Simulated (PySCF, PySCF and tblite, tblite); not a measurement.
# C₂H₁₁NSi₃: a scan of pyramidal angle

Aim: follow energy and NMR parameters of C₂H₁₁NSi₃ (`CN1C[Si@H]([SiH3])[SiH2]1`) along pyramidal angle.

Programs: PySCF 2.14.0 with density-fitted response routines of our own, and tblite 0.8.0. All values are computed, except where a source is named. Atoms count from 0 throughout.

## (1) The starting structure

17 atoms, charge 0, multiplicity 1; geometry from: force field or distance geometry start.

Bonds of the start (Å): C0–H6 1.10, C0–H7 1.09, C0–H8 1.10, C0–N1 1.44, C2–H10 1.10, C2–H9 1.10, C2–Si3 1.91, N1–C2 1.50, N1–Si5 1.72, Si3–H11 1.51, Si3–Si4 2.23, Si3–Si5 2.22, Si4–H12 1.49, Si4–H13 1.49, Si4–H14 1.49, Si5–H15 1.47, Si5–H16 1.48.

## (2) GFN2-xTB relaxation, start minimum

What the job is given:

```
{"job": {"xc": "GFN2-xTB", "basis": "xTB", "kind": "relax"}, "charge": 0, "multiplicity": 1}
C     -2.449200     0.277700    -0.326100
N     -1.032000     0.007500    -0.386700
C     -0.330800     0.701300     0.749400
Si     1.291000    -0.293900     0.544600
Si     2.656400     0.513300    -1.026300
Si    -0.312800    -1.552100    -0.327800
H     -2.919400    -0.077000     0.597700
H     -2.967200    -0.187800    -1.164600
H     -2.638500     1.354700    -0.402300
H     -0.793100     0.561800     1.743300
H     -0.200900     1.778000     0.584900
H      1.898100    -0.722200     1.857300
H      1.945800     0.944800    -2.258700
H      3.665500    -0.512500    -1.427000
H      3.412400     1.695700    -0.516100
H     -0.149900    -2.077200    -1.689200
H     -1.082400    -2.400200     0.613400
```

Run with:

```bash
> OMP_NUM_THREADS=1 python ens_run.py task.json out
```

The driver reads the study from task.json and runs its stages one after another.

The program printed:

```text
step      E/eV     max force
  0    -488.53067    2.296
  1    -488.70149    0.923
  2    -488.75547    0.498
  3    -488.78545    0.451
  4    -488.82119    0.416
  5    -488.84843    0.411
  6    -488.87986    0.458
  7    -488.90974    0.459
  8    -488.93717    0.488
  9    -488.95917    0.341
 10    -488.97614    0.361
 11    -488.98948    0.370
 12    -489.00127    0.418
 13    -489.01089    0.326
 14    -489.01692    0.213
 15    -489.02101    0.208
 16    -489.02570    0.227
 17    -489.03062    0.189
 18    -489.03474    0.148
 19    -489.03823    0.129
 20    -489.04140    0.174
 21    -489.04456    0.196
 22    -489.04776    0.139
 23    -489.05047    0.132
 24    -489.05264    0.146
 25    -489.05470    0.157
 26    -489.05640    0.094
 27    -489.05766    0.082
 28    -489.05895    0.112
 29    -489.06063    0.180
 30    -489.06258    0.190
 31    -489.06421    0.121
 32    -489.06519    0.066
 33    -489.06592    0.077
 34    -489.06677    0.096
 35    -489.06771    0.101
 36    -489.06861    0.076
 37    -489.06943    0.068
 38    -489.07029    0.077
 39    -489.07137    0.116
 40    -489.07273    0.124
 41    -489.07427    0.092
 42    -489.07589    0.090
 43    -489.07763    0.104
 44    -489.07955    0.118
 45    -489.08157    0.114
 46    -489.08382    0.115
 47    -489.08639    0.117
 48    -489.08879    0.108
 49    -489.09045    0.116
 50    -489.09170    0.099
 51    -489.09283    0.101
 52    -489.09423    0.080
 53    -489.09506    0.082
 54    -489.09597    0.075
 55    -489.09660    0.074
 56    -489.09723    0.051
 57    -489.09773    0.054
 58    -489.09812    0.041
 59    -489.09835    0.039
 60    -489.09857    0.037
 61    -489.09876    0.031
 62    -489.09894    0.034
 63    -489.09907    0.031
 64    -489.09917    0.019
 65    -489.09924    0.022
 66    -489.09932    0.022
 67    -489.09942    0.028
 68    -489.09953    0.027
 69    -489.09963    0.022
 70    -489.09974    0.027
 71    -489.09988    0.030
 72    -489.10007    0.033
 73    -489.10027    0.032
 74    -489.10045    0.032
 75    -489.10063    0.035
 76    -489.10086    0.041
 77    -489.10117    0.045
 78    -489.10144    0.033
 79    -489.10163    0.027
 80    -489.10177    0.027
 81    -489.10195    0.034
 82    -489.10220    0.036
 83    -489.10249    0.041
 84    -489.10273    0.038
 85    -489.10290    0.031
 86    -489.10302    0.035
 87    -489.10313    0.028
 88    -489.10325    0.027
 89    -489.10335    0.024
 90    -489.10342    0.025
 91    -489.10350    0.020
 92    -489.10355    0.015
 93    -489.10359    0.013
 94    -489.10363    0.021
 95    -489.10368    0.024
 96    -489.10373    0.017
 97    -489.10377    0.011
 98    -489.10379    0.009
 99    -489.10380    0.009
100    -489.10381    0.007
101    -489.10382    0.005
102    -489.10382    0.004
103    -489.10382    0.004
104    -489.10383    0.005
105    -489.10383    0.005
106    -489.10384    0.004
107    -489.10384    0.005
108    -489.10384    0.004
109    -489.10385    0.004
110    -489.10385    0.005
111    -489.10385    0.005
112    -489.10386    0.006
113    -489.10386    0.006
114    -489.10387    0.006
115    -489.10387    0.005
116    -489.10388    0.005
117    -489.10388    0.004
118    -489.10388    0.005
119    -489.10389    0.005
120    -489.10389    0.005
121    -489.10389    0.004
122    -489.10390    0.004
123    -489.10390    0.004
124    -489.10390    0.005
125    -489.10391    0.006
126    -489.10391    0.005
127    -489.10392    0.006
128    -489.10392    0.006
129    -489.10393    0.005
130    -489.10393    0.004
131    -489.10393    0.004
132    -489.10393    0.004
133    -489.10394    0.005
134    -489.10394    0.006
135    -489.10395    0.009
136    -489.10396    0.009
137    -489.10397    0.007
138    -489.10397    0.008
139    -489.10398    0.006
140    -489.10398    0.006
141    -489.10399    0.005
142    -489.10399    0.005
143    -489.10399    0.005
144    -489.10400    0.005
145    -489.10400    0.006
146    -489.10401    0.005
147    -489.10401    0.005
148    -489.10402    0.005
149    -489.10402    0.006
150    -489.10403    0.007
151    -489.10404    0.008
152    -489.10405    0.007
153    -489.10406    0.007
154    -489.10407    0.010
155    -489.10408    0.013
156    -489.10410    0.013
157    -489.10411    0.009
158    -489.10413    0.007
159    -489.10413    0.006
160    -489.10414    0.006
161    -489.10415    0.006
162    -489.10416    0.007
163    -489.10416    0.008
164    -489.10417    0.007
165    -489.10418    0.006
166    -489.10418    0.007
167    -489.10419    0.007
168    -489.10420    0.007
169    -489.10421    0.008
170    -489.10421    0.007
171    -489.10422    0.005
172    -489.10422    0.006
173    -489.10423    0.009
174    -489.10424    0.008
175    -489.10425    0.004
176    -489.10425    0.004
177    -489.10425    0.005
178    -489.10425    0.007
179    -489.10426    0.006
180    -489.10426    0.002
```

The energy fell by 0.574 eV, and the atoms moved 0.46 Å (root mean square).

## (3) Relaxed scan, pyramidal angle

What the job is given:

```
{"job": {"xc": "GFN2-xTB", "basis": "xTB", "coordinate": [["t", [5, 0, 2, 1], 0.3333333333333333], ["t", [0, 2, 5, 1], 0.3333333333333333], ["t", [2, 5, 0, 1], 0.3333333333333333]], "kind": "drive"}, "charge": 0, "multiplicity": 1}
C     -2.615809     0.224606    -0.070358
N     -1.247783    -0.189599    -0.011802
C     -0.283191     0.728227     0.566670
Si     1.283424    -0.380619     0.342284
Si     2.945275     0.627518    -0.908563
Si    -0.490663    -1.663844    -0.467298
H     -3.013251     0.427930     0.932488
H     -3.213242    -0.561267    -0.527839
H     -2.724541     1.139543    -0.666732
H     -0.544149     0.970344     1.604029
H     -0.270705     1.676830     0.014248
H      1.775400    -0.741459     1.691638
H      2.501334     0.990086    -2.257603
H      4.069719    -0.298052    -1.072277
H      3.509015     1.851242    -0.328833
H     -0.640738    -1.952312    -1.905525
H     -1.047092    -2.837143     0.231238
```

The program printed:

```text
point  coordinate     E/eV
  0      1.400     -489.10420
  1      1.800     -489.10419
```

## (4) Relaxed scan, pyramidal angle

job is that of step 3.

The program printed:

```text
point  coordinate     E/eV
  0      1.000     -489.10418
  1      0.500     -489.10408
  2      0.000     -489.10398
  3     -0.400     -489.10383
  4     -0.900     -489.10363
  5     -1.300     -489.10341
  6     -1.700     -489.10326
```

The highest point is number 6, 0.0 kcal/mol above the first.

## (5) Shieldings, coordinate held at -1.7: PBE0/pcSseg-1

What the job is given:

```
{"job": {"kind": "nmr", "xc": "PBE0", "basis": "pcSseg-1", "every": 1, "pop": false}, "charge": 0, "multiplicity": 1}
C     -2.615870     0.225862    -0.073018
N     -1.255571    -0.205510     0.025999
C     -0.284044     0.725608     0.570003
Si     1.282157    -0.383115     0.344185
Si     2.942326     0.630110    -0.905007
Si    -0.493774    -1.666078    -0.463024
H     -3.036849     0.442173     0.917218
H     -3.211272    -0.555875    -0.540170
H     -2.696503     1.137210    -0.679490
H     -0.534053     0.991066     1.603927
H     -0.278741     1.661494    -0.003808
H      1.773996    -0.745400     1.692999
H      2.500099     0.985773    -2.256722
H      4.073338    -0.288101    -1.064788
H      3.497900     1.858457    -0.327168
H     -0.640384    -1.944351    -1.903893
H     -1.054266    -2.841965     0.226848
```

The program printed:

```text
coarse grid: 14928 points
cycle   1  E = -1005.3931670944  dE =  3.899e-01  |g| = 3.711e-01  |ddm| = 3.673e+00
cycle   2  E = -1005.3506963011  dE =  4.247e-02  |g| = 5.598e-01  |ddm| = 1.092e+00
cycle   3  E = -1005.4278822819  dE = -7.719e-02  |g| = 6.651e-02  |ddm| = 7.479e-01
cycle   4  E = -1005.4286395158  dE = -7.572e-04  |g| = 2.508e-02  |ddm| = 6.793e-02
cycle   5  E = -1005.4287740771  dE = -1.346e-04  |g| = 6.275e-03  |ddm| = 2.314e-02
cycle   6  E = -1005.4287825802  dE = -8.503e-06  |g| = 1.332e-03  |ddm| = 7.078e-03
final grid: 128280 points
cycle   7  E = -1005.4602413469  dE = -1.908e-05  |g| = 6.941e-03  |ddm| = 2.087e-02
cycle   8  E = -1005.4602298988  dE =  1.145e-05  |g| = 9.501e-03  |ddm| = 1.778e-02
cycle   9  E = -1005.4602533371  dE = -2.344e-05  |g| = 1.114e-03  |ddm| = 1.126e-02
cycle  10  E = -1005.4602535841  dE = -2.470e-07  |g| = 2.579e-04  |ddm| = 1.146e-03
cycle  11  E = -1005.4602535969  dE = -1.272e-08  |g| = 5.359e-05  |ddm| = 2.385e-04
cycle  12  E = -1005.4602535975  dE = -6.528e-10  |g| = 1.971e-05  |ddm| = 7.183e-05
converged SCF energy = -1005.4602535975

GIAO shielding tensors (ppm)
atom      isotropic    diamagn.    paramagn.     s11        s22        s33       span
  0 C      142.940     242.168     -99.228    119.024    122.227    187.570     68.547
  1 N      244.398     331.719     -87.320    181.048    243.060    309.087    128.039
  2 C      141.944     251.058    -109.114    116.868    122.659    186.306     69.438
  3 Si     429.244     882.000    -452.757    392.589    420.079    475.064     82.475
  4 Si     464.238     879.794    -415.557    446.725    462.112    483.876     37.151
  5 Si     375.460     881.701    -506.241    317.199    343.527    465.654    148.454
  6 H       29.042      28.326       0.716     24.544     26.710     35.872     11.328
  7 H       29.218      28.580       0.638     24.706     27.007     35.941     11.235
  8 H       29.149      28.898       0.251     24.705     27.085     35.656     10.951
  9 H       28.546      32.427      -3.881     25.125     26.521     33.992      8.868
 10 H       28.923      33.352      -4.429     25.384     27.523     33.862      8.477
 11 H       27.160      30.045      -2.885     23.515     25.764     32.202      8.687
 12 H       28.062      29.002      -0.940     24.566     26.284     33.336      8.769
 13 H       28.252      28.184       0.067     24.814     25.808     34.133      9.319
 14 H       28.042      28.526      -0.484     24.710     25.664     33.750      9.040
 15 H       26.095      30.254      -4.160     23.322     23.675     31.287      7.965
 16 H       26.003      29.883      -3.880     22.539     23.869     31.600      9.061
```

Run time: 33 s. Hardware: 1 thread of Intel Xeon Platinum 8259CL at 2.50GHz, shared host; peak memory 0.81 GiB.

In short: HOMO -6.22 eV, LUMO -0.66 eV; dipole 0.64 D.

## (6) Shieldings, coordinate held at 0: PBE0/pcSseg-1

What the job is given:

```
{"job": {"kind": "nmr", "xc": "PBE0", "basis": "pcSseg-1", "every": 1, "pop": false}, "charge": 0, "multiplicity": 1}
C     -2.614394     0.226016    -0.077137
N     -1.249712    -0.195544     0.001106
C     -0.283204     0.728240     0.566329
Si     1.282807    -0.381655     0.344168
Si     2.944275     0.629292    -0.904794
Si    -0.490312    -1.664053    -0.467913
H     -3.022785     0.434669     0.920082
H     -3.209893    -0.558416    -0.539668
H     -2.711033     1.139516    -0.678069
H     -0.540483     0.980683     1.602040
H     -0.272544     1.671255     0.004425
H      1.770774    -0.741520     1.694757
H      2.500859     0.988436    -2.255198
H      4.073414    -0.290998    -1.067442
H      3.501255     1.856606    -0.325426
H     -0.641340    -1.951731    -1.906167
H     -1.048117    -2.835398     0.231419
```

The program printed:

```text
coarse grid: 14928 points
cycle   1  E = -1005.3932691841  dE =  3.899e-01  |g| = 3.710e-01  |ddm| = 3.673e+00
cycle   2  E = -1005.3507967391  dE =  4.247e-02  |g| = 5.598e-01  |ddm| = 1.092e+00
cycle   3  E = -1005.4279681632  dE = -7.717e-02  |g| = 6.648e-02  |ddm| = 7.482e-01
cycle   4  E = -1005.4287243798  dE = -7.562e-04  |g| = 2.509e-02  |ddm| = 6.792e-02
cycle   5  E = -1005.4288590195  dE = -1.346e-04  |g| = 6.285e-03  |ddm| = 2.316e-02
cycle   6  E = -1005.4288675502  dE = -8.531e-06  |g| = 1.330e-03  |ddm| = 7.069e-03
final grid: 128280 points
cycle   7  E = -1005.4603360566  dE = -1.907e-05  |g| = 6.953e-03  |ddm| = 2.086e-02
cycle   8  E = -1005.4603244608  dE =  1.160e-05  |g| = 9.543e-03  |ddm| = 1.784e-02
cycle   9  E = -1005.4603480819  dE = -2.362e-05  |g| = 1.116e-03  |ddm| = 1.131e-02
cycle  10  E = -1005.4603483295  dE = -2.477e-07  |g| = 2.576e-04  |ddm| = 1.141e-03
cycle  11  E = -1005.4603483423  dE = -1.271e-08  |g| = 5.349e-05  |ddm| = 2.390e-04
cycle  12  E = -1005.4603483429  dE = -6.503e-10  |g| = 1.965e-05  |ddm| = 7.144e-05
converged SCF energy = -1005.4603483429

GIAO shielding tensors (ppm)
atom      isotropic    diamagn.    paramagn.     s11        s22        s33       span
  0 C      142.939     242.150     -99.211    119.326    121.927    187.566     68.240
  1 N      244.356     331.680     -87.324    181.020    242.837    309.211    128.192
  2 C      141.997     251.040    -109.042    116.968    122.756    186.269     69.300
  3 Si     429.224     882.009    -452.786    393.212    419.570    474.889     81.677
  4 Si     464.141     879.794    -415.653    446.633    462.095    483.695     37.062
  5 Si     375.550     881.707    -506.157    317.595    343.644    465.411    147.816
  6 H       29.064      28.354       0.709     24.595     26.762     35.835     11.240
  7 H       29.220      28.577       0.643     24.703     27.009     35.946     11.243
  8 H       29.125      28.863       0.262     24.654     27.026     35.695     11.041
  9 H       28.571      32.446      -3.875     25.205     26.548     33.959      8.755
 10 H       28.894      33.319      -4.426     25.345     27.443     33.893      8.547
 11 H       27.167      30.055      -2.888     23.521     25.775     32.205      8.684
 12 H       28.056      29.005      -0.949     24.560     26.282     33.325      8.765
 13 H       28.245      28.181       0.064     24.810     25.802     34.123      9.313
 14 H       28.035      28.522      -0.487     24.701     25.659     33.746      9.044
 15 H       26.102      30.242      -4.140     23.289     23.685     31.332      8.043
 16 H       26.004      29.905      -3.902     22.569     23.869     31.574      9.005
```

Wall time 32 s (1 thread of Intel Xeon Platinum 8259CL at 2.50GHz, shared host); peak memory 0.82 GiB.

This run: HOMO -6.22 eV, LUMO -0.65 eV; dipole 0.64 D.

[end of part 1 of 3]
